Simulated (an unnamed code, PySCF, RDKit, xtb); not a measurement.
**Solving C2LiMg, step by step**

Task: start from the formula C2LiMg (odd number of electrons), draw up candidate structures, narrow them down in stages, and characterise the one that lies lowest at 298.15 K.

Plan: many cheap relaxations first (GFN2-xTB), then density-functional screening, relaxation at B3LYP-D3(BJ)/def2-SVP, vibrations and a final energy. The numbers are computed, not measured.

6 further runs of the same task are left out: 6 set aside as unsound or not needed.

### Step 1. Drawing up candidates

A program enumerates the bonding patterns with one Lewis structure each (two rings at most, one unusual centre or charged pair), with their diastereomers. O–O, O–halogen and N–halogen bonds and N–N–N chains are not drawn. That gives 8 candidates.

| label | SMILES | spin |
| --- | --- | --- |
| c089 | [Li][C]1=[C][Mg]1 | doublet |
| c155 | [Li][C](=[C])[Mg] | doublet |
| c159 | [Li-]1[C]2[Mg][C+]12 | doublet |
| c463 | [Li][Mg-]1[C]=[C+]1 | doublet |
| c640 | [Mg][C]1=[C+][Li-]1 | doublet |
| c735 | [Li][Mg][C]#[C] | doublet |
| c785 | [Li-]1[C+]=[C][Mg]1 | doublet |
| c786 | [Li][C]#[C][Mg] | doublet |

Candidates are built by distance geometry, with a force field where one applies, in up to four conformers (letters a to d). 10 starts with atoms placed at random are added, to find patterns that the rules miss.

### Step 2. First filter: tight binding

All 26 starts are relaxed the same way. One of them, c155b (enumerated, embedded by distance geometry and UFF), in full:

start.xyz reads:

```xyz
4
c155b
C     -1.296593    -1.862100     1.484581
C     -1.141090    -2.848586     2.620651
Li    -3.149907    -1.906759     0.607399
Mg     0.268713    -0.831698     0.847732
```

Started as:

```console
$ xtb start.xyz --gfn 2 --opt --uhf 1
```

Log (excerpt; [...] marks lines left out):

```text
* xtb version 6.7.1
[...]
          :  # basis functions                  22          :
[...]
          :  # electrons                        11          :
[...]
          :  Hamiltonian                  GFN2-xTB          :
[...]
          :  net charge                          0          :
          :  unpaired electrons                  1          :
[...]
   *** convergence criteria satisfied after 28 iterations ***
[...]
   *** GEOMETRY OPTIMIZATION CONVERGED AFTER 37 ITERATIONS ***
[...]
   *** convergence criteria satisfied after 3 iterations ***
[...]
         ::                     SUMMARY                     ::
         :::::::::::::::::::::::::::::::::::::::::::::::::::::
         :: total energy              -4.921220991089 Eh    ::
         :: gradient norm              0.000166919429 Eh/a0 ::
         :: HOMO-LUMO gap              2.035837703893 eV    ::
         ::.................................................::
         :: SCC energy                -5.028964688767 Eh    ::
         :: -> isotropic ES            0.037465439977 Eh    ::
         :: -> anisotropic ES          0.013801485538 Eh    ::
         :: -> anisotropic XC         -0.002828056820 Eh    ::
         :: -> dispersion             -0.002293528129 Eh    ::
         :: repulsion energy           0.107743697678 Eh    ::
         :: add. restraining           0.000000000000 Eh    ::
         :: total charge              -0.000000000000 e     ::
         :::::::::::::::::::::::::::::::::::::::::::::::::::::
[...]
         6        1.0000           -0.2222959              -6.0490 (HOMO)
         7                         -0.1474803              -4.0131 (LUMO)
[...]
     #   Z          covCN         q      C6AA      α(0)
     1   6          1.810    -0.238    38.296    10.000
     2   6          1.757    -0.279    39.804    10.202
     3   3          0.799     0.283    46.070    21.455
     4  12          0.807     0.234   359.409    57.540
[...]
     #   Z sym  total        # sym  WBO       # sym  WBO       # sym  WBO
 ---------------------------------------------------------------------------
     1   6      3.733 --     2      2.734     4      0.835     3      0.164
     2   6      3.780 --     1      2.734     3      0.861     4      0.185
     3   3      1.113 --     2      0.861     1      0.164
     4  12      1.109 --     1      0.835     2      0.185
 ---------------------------------------------------------------------------
[...]
molecular dipole:
                 x           y           z       tot (Debye)
 q only:       -0.021      -0.138       0.112
   full:       -0.539      -0.403       0.170       1.765
molecular quadrupole (traceless):
[...]
          | TOTAL ENERGY               -4.921220991089 Eh   |
          | GRADIENT NORM               0.000166919429 Eh/α |
          | HOMO-LUMO GAP               2.035837703893 eV   |
           -------------------------------------------------
[...]
```

### Step 3. What the search left


| label | start | SMILES after | spin | energy (kcal/mol) | note |
| --- | --- | --- | --- | --- | --- |
| c089b | drawn and random | [Li][C]#[C][Mg] | doublet | 0.0 | bonds changed |
| c159b | drawn | [Li][C]#[C][Mg] | doublet | 0.0 | bonds changed |
| c786b | drawn | [Li][C]#[C][Mg] | doublet | 0.0 |  |
| c766 | random | [Li]1[C]2[Mg][C]12 ‡ | doublet | 1.3 |  |
| c463b | drawn | [Li][Mg]1[C][C]1 ‡ | doublet | 22.6 |  |
| c735b | drawn | [Li][Mg][C]#[C] | doublet | 23.1 |  |

‡ marks the bonded skeleton alone, with all bonds drawn single: no Lewis structure was assigned that passes a check against the bond lengths.

GFN2-xTB has no spin polarisation, so it can't rank spin states and is rough for open shells.

### Step 4. Screening with a density functional

A choice of the minima (the low ones first, few conformers of a pattern, up to a cap) and the lowest that fell apart get a single point at r2SCAN-D4/def2-SVP on the tight-binding geometry, and one at HF/STO-3G for comparison. Within 30 kcal/mol but not screened, among others: c786b. The first, c089b:

input.yaml reads:

```yaml
crystal:
  periodic: [false, false, false]
  atoms:
    - {symbol: C, position_ang: [-1.985702, -1.858823, 1.175835]}
    - {symbol: C, position_ang: [-0.861509, -1.908109, 1.667865]}
    - {symbol: Li, position_ang: [-3.767610, -2.260261, 0.910011]}
    - {symbol: Mg, position_ang: [1.152877, -1.245126, 1.717640]}
basis:
  gaussian: {orbitals: def2-SVP}
magnetization: {spin_polarized: true, initial_magnetization: 1}
hamiltonian: {xc: r2scan, dispersion: d4}
scf: {lower_state_search: "off"}
```

Started as:

```console
$ dft run input.yaml --threads 1 --pin off --max-ram 2610MiB --events-out events.jsonl --progress --plain --runs-dir runs
```

Log (excerpt; [...] marks lines left out):

```text
Warning: RAYON_NUM_THREADS=1 ignored (pool sized by the plan → 1); use --threads N
Functional definition: r2SCAN
  name "r2SCAN"
[...]
631 factors; their error is unknown
[...]
mean field -7714.38648113 eV, -283.4984741824 hartree, gradient 8.2e-6 eV, S^2 0.752305; 0 other end points of the search recorded, 0 dependent functions left out
reference -7714.38650741 eV, -283.4984751484 hartree; 14, 13 occupied and 41, 42 virtual orbitals, 631 factors
Total energy: -7714.40734542 eV, -283.4992409310 hartree
Checks for a lower state left out: stability, starts, cluster_reference, orbital_swaps, neighbouring_geometries, increment
```

It took 2.2 s on 1 thread of Arm Neoverse V2, shared host.

Relative energies in kcal/mol, each column from its lowest structure that stays in one piece:

| label | SMILES | spin | GFN2-xTB | HF/STO-3G | r2SCAN-D4/def2-SVP |
| --- | --- | --- | --- | --- | --- |
| c766 | [Li]1[C]2[Mg][C]12 ‡ | doublet | 1.3 | 27.6 | 0.0 |
| c089b | [Li][C]#[C][Mg] | doublet | 0.0 | 33.5 | 1.9 |
| c159b | [Li][C]#[C][Mg] | doublet | 0.0 | 34.3 | 2.3 |
| c463b | [Li][Mg]1[C][C]1 ‡ | doublet | 22.6 | 15.5 | 52.7 |
| c735b | [Li][Mg][C]#[C] | doublet | 23.1 | 0.0 | 58.2 |

‡ marks the bonded skeleton alone, with all bonds drawn single: no Lewis structure was assigned that passes a check against the bond lengths.

Measured from c766, GFN2-xTB misplaces c735b by 36 kcal/mol against r2SCAN-D4/def2-SVP, so minima dropped on its energies alone could hide the lowest isomer.

### Step 5. Patterns that tight binding lost

Some ordinary bonding patterns rearranged or fell apart under GFN2-xTB. Their starts are relaxed at r2SCAN-D4/def2-SVP instead (label ending in r). The first, c089ar:

input.yaml reads:

```yaml
crystal:
  periodic: [false, false, false]
  atoms:
    - {symbol: C, position_ang: [-1.549602, -1.957118, 1.338148]}
    - {symbol: C, position_ang: [-0.636276, -2.538269, 2.180508]}
    - {symbol: Li, position_ang: [-3.492226, -1.851233, 0.710280]}
    - {symbol: Mg, position_ang: [0.284193, -1.181587, 1.018634]}
basis:
  gaussian: {orbitals: def2-SVP}
magnetization: {spin_polarized: true, initial_magnetization: 1}
hamiltonian: {xc: {name: r2SCAN}, dispersion: d4}
relax: {f_tol: 0.01}
```

Started as:

```console
$ dft run input.yaml --threads 1 --pin off --max-ram 2610MiB --events-out events.jsonl --progress --plain --runs-dir runs
```

Log (excerpt; [...] marks lines left out):

```text
Warning: RAYON_NUM_THREADS=1 ignored (pool sized by the plan → 1); use --threads N
[...]
[... 2 set-up lines as earlier in the session ...]
[...]
631 factors; their error is unknown
[...]
mean field -7713.73511919 eV, -283.4745370727 hartree, gradient 6.1e-5 eV, S^2 0.751580; 0 other end points of the search recorded, 0 dependent functions left out
[...]
reference -7713.73515448 eV, -283.4745383698 hartree; 14, 13 occupied and 41, 42 virtual orbitals, 631 factors
relax step   1: F+E_penalty+E_count = -7713.75048695 eV  Δ(F+E_penalty+E_count) = +0.000e0 eV  max|allowed force component| = 4.792e0 eV/Å  Δτ_max = 0.0000 Å  (39 SCF iters, accepted)
[...]
relax step   7: F+E_penalty+E_count = -7714.44191111 eV  Δ(F+E_penalty+E_count) = -6.160e-4 eV  max|allowed force component| = 5.908e-2 eV/Å  Δτ_max = 0.0065 Å  (38 SCF iters, accepted)
[...]
relax step   8: F+E_penalty+E_count = -7714.44198098 eV  Δ(F+E_penalty+E_count) = -6.987e-5 eV  max|allowed force component| = 3.901e-3 eV/Å  Δτ_max = 0.0032 Å  (32 SCF iters, accepted)
631 factors; their error is unknown
mean field -7714.42624571 eV, -283.4999355040 hartree, gradient 1.4e-5 eV, S^2 0.751712; 1 other end points of the search recorded, 0 dependent functions left out
[...]
reference -7714.42628088 eV, -283.4999367964 hartree; 14, 13 occupied and 41, 42 virtual orbitals, 631 factors
Total energy: -7714.44201615 eV, -283.5005150569 hartree
Atom 0 at    -1.705233    -2.044321     1.385392 Å, force    -0.003901    -0.003206     0.002363 eV/Å
Atom 1 at    -0.706259    -2.435316     2.056043 Å, force     0.002268    -0.000995     0.001600 eV/Å
Atom 2 at    -3.511015    -1.904890     0.761695 Å, force     0.000301     0.001989    -0.002014 eV/Å
Atom 3 at     0.528595    -1.143680     1.044440 Å, force     0.001332     0.002212    -0.001950 eV/Å
Dipole moment:    -1.391362     0.305790    -0.686263 e Å
```

It took 38 s on 1 thread of Arm Neoverse V2, shared host.

Energies at r2SCAN-D4/def2-SVP after that relaxation, from the lowest structure of the screen (which was not relaxed at this level):

| label | SMILES | spin | energy (kcal/mol) |
| --- | --- | --- | --- |
| c089ar | [Li][C]1[C][Mg]1 ‡ | doublet | 1.1 |

‡ marks the bonded skeleton alone, with all bonds drawn single: no Lewis structure was assigned that passes a check against the bond lengths.

### Step 6. Relaxing the best candidates

4 candidates are relaxed at B3LYP-D3(BJ)/def2-SVP (chosen among the lowest in one piece). The first, c766:

input.yaml reads:

```yaml
crystal:
  periodic: [false, false, false]
  atoms:
    - symbol: C
      position_ang: [-0.780349, 0.499582, 0.502705]
    - symbol: C
      position_ang: [-0.264313, -0.069623, -0.492582]
    - symbol: Li
      position_ang: [-1.551650, -1.345398, 0.181222]
    - symbol: Mg
      position_ang: [0.642121, 2.037558, -0.158735]
basis:
  gaussian:
    orbitals: def2-SVP
magnetization:
  spin_polarized: true
  initial_magnetization: 1
hamiltonian:
  xc: {name: B3LYP}
  dispersion: d3bj
relax:
  f_tol: 0.003
```

Started as:

```console
$ dft run input.yaml --threads 1 --pin off --max-ram 2610MiB --events-out events.jsonl --progress --plain --runs-dir runs
```

Log (excerpt; [...] marks lines left out):

```text
Warning: RAYON_NUM_THREADS=1 ignored (pool sized by the plan → 1); use --threads N
[...]
Functional definition: B3LYP
  name "B3LYP"
[...]
627 factors; integrals over basis functions are off by at most 1.8e-4 eV
[...]
mean field -7717.32379319 eV, -283.6064184098 hartree, gradient 7.3e-5 eV, S^2 0.751493; 0 other end points of the search recorded, 0 dependent functions left out
[...]
reference -7717.32402927 eV, -283.6064270856 hartree; 14, 13 occupied and 41, 42 virtual orbitals, 627 factors
relax step   1: F+E_penalty+E_count = -7717.48650022 eV  Δ(F+E_penalty+E_count) = +0.000e0 eV  max|allowed force component| = 5.839e-1 eV/Å  Δτ_max = 0.0000 Å  (33 SCF iters, accepted)
[...]
relax step   5: F+E_penalty+E_count = -7717.50640756 eV  Δ(F+E_penalty+E_count) = -2.004e-3 eV  max|allowed force component| = 3.999e-3 eV/Å  Δτ_max = 0.0373 Å  (36 SCF iters, accepted)
[...]
relax step   6: F+E_penalty+E_count = -7717.50643069 eV  Δ(F+E_penalty+E_count) = -2.314e-5 eV  max|allowed force component| = 5.776e-4 eV/Å  Δτ_max = 0.0041 Å  (29 SCF iters, accepted)
627 factors; integrals over basis functions are off by at most 1.9e-4 eV
[...]
mean field -7717.34314132 eV, -283.6071294405 hartree, gradient 2.6e-5 eV, S^2 0.751329; 1 other end points of the search recorded, 0 dependent functions left out
[...]
reference -7717.34337769 eV, -283.6071381270 hartree; 14, 13 occupied and 41, 42 virtual orbitals, 627 factors
Total energy: -7717.50666707 eV, -283.6131389008 hartree
Atom 0 at    -0.805883     0.479963     0.519916 Å, force    -0.000132    -0.000135     0.000071 eV/Å
Atom 1 at    -0.228802    -0.009157    -0.494300 Å, force     0.000016     0.000578     0.000371 eV/Å
Atom 2 at    -1.551825    -1.341233     0.184229 Å, force    -0.000177    -0.000486    -0.000119 eV/Å
Atom 3 at     0.632319     1.992546    -0.177235 Å, force     0.000293     0.000043    -0.000323 eV/Å
Dipole moment:    -0.504166    -0.767367     0.083780 e Å
```

It took 18 s on 1 thread of Arm Neoverse V2, shared host.

Energy change by step (eV): 0.0000, -0.0145, -0.0174, -0.0179, -0.0199, -0.0199.

After the run. Bond lengths: C1–C2 1.265 Å, C1–Li3 1.996 Å, C2–Li3 1.996 Å, C1–Mg4 2.201 Å, C2–Mg4 2.202 Å. Angles: C1–C2–Li3 71.5°, C1–C2–Mg4 73.2°, Li3–C2–Mg4 144.8°, C2–C1–Li3 71.5°, C2–C1–Mg4 73.4°, Li3–C1–Mg4 144.9°, C1–Li3–C2 36.9°, C1–Mg4–C2 33.4°.

### Step 7. The relaxed candidates

| label | spin | r2SCAN-D4/def2-SVP (kcal/mol) | B3LYP-D3(BJ)/def2-SVP, relaxed (kcal/mol) | time | note |
| --- | --- | --- | --- | --- | --- |
| c159b | doublet | 2.3 | 0.0 | 23 s | same minimum as c089ar |
| c089ar | doublet | 1.1 | 0.0 | 40 s | rearranged to [Li][C]#[C][Mg] |
| c089b | doublet | 1.9 | 0.0 | 19 s | same minimum as c089ar |
| c766 | doublet | 0.0 | 3.5 | 18 s |  |

c159b: Bond lengths: C1–C2 1.249 Å, C1–Li3 1.880 Å, C2–Mg4 2.030 Å. Angles: C1–C2–Mg4 180.0°, C2–C1–Li3 180.0°.

c089ar: Bond lengths: C1–C2 1.249 Å, C1–Li3 1.880 Å, C2–Mg4 2.030 Å. Angles: C1–C2–Mg4 180.0°, C2–C1–Li3 180.0°.

c089b: Bond lengths: C1–C2 1.249 Å, C1–Li3 1.880 Å, C2–Mg4 2.030 Å. Angles: C1–C2–Mg4 179.9°, C2–C1–Li3 179.9°.

c766: Bond lengths: C1–C2 1.265 Å, C1–Li3 1.996 Å, C2–Li3 1.996 Å, C1–Mg4 2.201 Å, C2–Mg4 2.202 Å. Angles: C1–C2–Li3 71.5°, C1–C2–Mg4 73.2°, Li3–C2–Mg4 144.8°, C2–C1–Li3 71.5°, C2–C1–Mg4 73.4°, Li3–C1–Mg4 144.9°, C1–Li3–C2 36.9°, C1–Mg4–C2 33.4°.

### Step 8. Harmonic analysis of the finalists

The lowest few in one piece go on as finalists. Harmonic vibrations at B3LYP-D3(BJ)/def2-SVP test each finalist and give the zero-point energy and the thermal terms. The first, c089ar:

input.yaml reads:

```yaml
crystal:
  periodic: [false, false, false]
  atoms:
    - symbol: C
      position_ang: [0.000000, 0.000000, -0.662024]
    - symbol: C
      position_ang: [0.000000, 0.000000, 0.586777]
    - symbol: Li
      position_ang: [0.000000, 0.000000, -2.541536]
    - symbol: Mg
      position_ang: [0.000000, 0.000000, 2.616783]
basis:
  gaussian: {orbitals: def2-SVP}
scf: {lower_state_search: off}
magnetization: {spin_polarized: true, initial_magnetization: 1}
hamiltonian: {xc: {name: B3LYP}, dispersion: d3bj}
phonons: {}
```

Started as:

```console
$ dft run input.yaml --threads 1 --pin off --max-ram 2610MiB --events-out events.jsonl --progress --plain --runs-dir runs
```

Log (excerpt; [...] marks lines left out):

```text
Warning: RAYON_NUM_THREADS=1 ignored (pool sized by the plan → 1); use --threads N
[... 2 set-up lines as earlier in the session ...]
[...]
624 factors; integrals over basis functions are off by at most 3.1e-4 eV
[...]
mean field -7717.47817018 eV, -283.6120916596 hartree, gradient 7.2e-6 eV, S^2 0.751519; 0 other end points of the search recorded, 0 dependent functions left out
[...]
reference -7717.47841172 eV, -283.6121005361 hartree; 14, 13 occupied and 41, 42 virtual orbitals, 624 factors
[...]
624 factors; integrals over basis functions are off by at most 3.1e-4 eV
mean field -7717.47816684 eV, -283.6120915367 hartree, gradient 1.5e-6 eV, S^2 0.751519; 0 other end points of the search recorded, 0 dependent functions left out
[...]
reference -7717.47840838 eV, -283.6121004132 hartree; 14, 13 occupied and 41, 42 virtual orbitals, 624 factors
[...]
624 factors; integrals over basis functions are off by at most 3.1e-4 eV
[...]
624 factors; integrals over basis functions are off by at most 3.1e-4 eV
[...]
mean field -7717.47804567 eV, -283.6120870838 hartree, gradient 2.3e-6 eV, S^2 0.751512; 0 other end points of the search recorded, 0 dependent functions left out
[...]
reference -7717.47828718 eV, -283.6120959591 hartree; 14, 13 occupied and 41, 42 virtual orbitals, 624 factors
Total energy: -7717.65753605 eV, -283.6186832338 hartree
Atom 0 at     0.000000     0.000000    -0.662024 Å, force    -0.000000    -0.000000    -0.001290 eV/Å
Atom 1 at     0.000000     0.000000     0.586777 Å, force     0.000000     0.000000     0.002387 eV/Å
Atom 2 at     0.000000     0.000000    -2.541536 Å, force    -0.000000     0.000000    -0.000717 eV/Å
Atom 3 at     0.000000     0.000000     2.616783 Å, force    -0.000000    -0.000000    -0.000380 eV/Å
Dipole moment:    -0.000000     0.000000    -1.127907 e Å
Vibrations: 84.61 84.61 217.07 217.07 453.15 719.96 2052.67 cm⁻¹, zero-point energy 0.237377 eV
Checks for a lower state left out: stability, starts, cluster_reference, orbital_swaps, neighbouring_geometries, increment
```

Wall time 31 s (1 thread of Arm Neoverse V2, shared host).

### Step 9. Zero-point energy and free-energy terms

At 298.15 K and 1 atm, ideal gas, rigid rotor and harmonic oscillator:

| label | SMILES | spin | point group | lowest mode (cm⁻¹) | zero-point (kcal/mol) | G − E (kcal/mol) |
| --- | --- | --- | --- | --- | --- | --- |
| c089ar | [Li][C]#[C][Mg] | doublet | C∞v | 85 | 5.5 | -11.2 |
| c766 | [Li]1[C]2[Mg][C]12 ‡ | doublet | C2v | 11i | 4.7 | -12.1 |

‡ marks the bonded skeleton alone, with all bonds drawn single: no Lewis structure was assigned that passes a check against the bond lengths.

c766 keeps an imaginary mode, a small one that points to a nearly free motion; the harmonic terms are rough for it.

### Step 10. Last filter: a higher level

Each finalist gets a single point at CCSD(T)/def2-TZVPP.

c089ar, CCSD(T)/def2-TZVPP:

input.yaml reads:

```yaml
crystal:
  periodic: [false, false, false]
  atoms:
    - {symbol: C, position_ang: [0.000000, 0.000000, -0.662024]}
    - {symbol: C, position_ang: [0.000000, 0.000000, 0.586777]}
    - {symbol: Li, position_ang: [0.000000, 0.000000, -2.541536]}
    - {symbol: Mg, position_ang: [0.000000, 0.000000, 2.616783]}
basis:
  gaussian:
    orbitals: def2-TZVPP
magnetization:
  spin_polarized: true
  initial_magnetization: 1
correlation:
  method: ccsd_t
  frozen_orbitals: {Li: 0, C: 1, Mg: 1}
scf:
  omitted_lower_state_checks: [cluster_reference]
```

Started as:

```console
$ dft run input.yaml --threads 1 --pin off --max-ram 2610MiB --events-out events.jsonl --progress --plain --runs-dir runs
```

Log (excerpt; [...] marks lines left out):

```text
Warning: RAYON_NUM_THREADS=1 ignored (pool sized by the plan → 1); use --threads N
Functional definition: HF
  name "HF"
[...]
820 factors; integrals over basis functions are off by at most 1.1e-3 eV
[...]
mean field -7694.12230087 eV, -282.7537792935 hartree, gradient 1.2e-6 eV, S^2 0.767916; 3 other end points of the search recorded, 0 dependent functions left out
3 core orbitals not correlated: weight in the atoms' cores, before any rotation towards them, 1.000 or more for the frozen orbitals, at most 0.000 for the correlated occupied ones
reference -7694.12230087 eV, -282.7537792935 hartree; 11, 10 occupied and 99, 100 virtual orbitals, 820 factors
second order -13.94664072 eV of doubles, -0.00000000 eV of singles
cycle   1  -13.91661860 eV  change    3.0e-2 eV  update   9.5e-2
[...]
cycle  12  -14.35630493 eV  change   -6.7e-6 eV  update   1.1e-5
perturbative correction -0.60618711 eV, -0.0222769654 hartree
Total energy: -7709.08479291 eV, -283.3036407339 hartree
Checks for a lower state left out: cluster_reference
```

Wall time 15 s (1 thread of Arm Neoverse V2, shared host); peak memory 0.72 GiB.

[end of part 1 of 2]
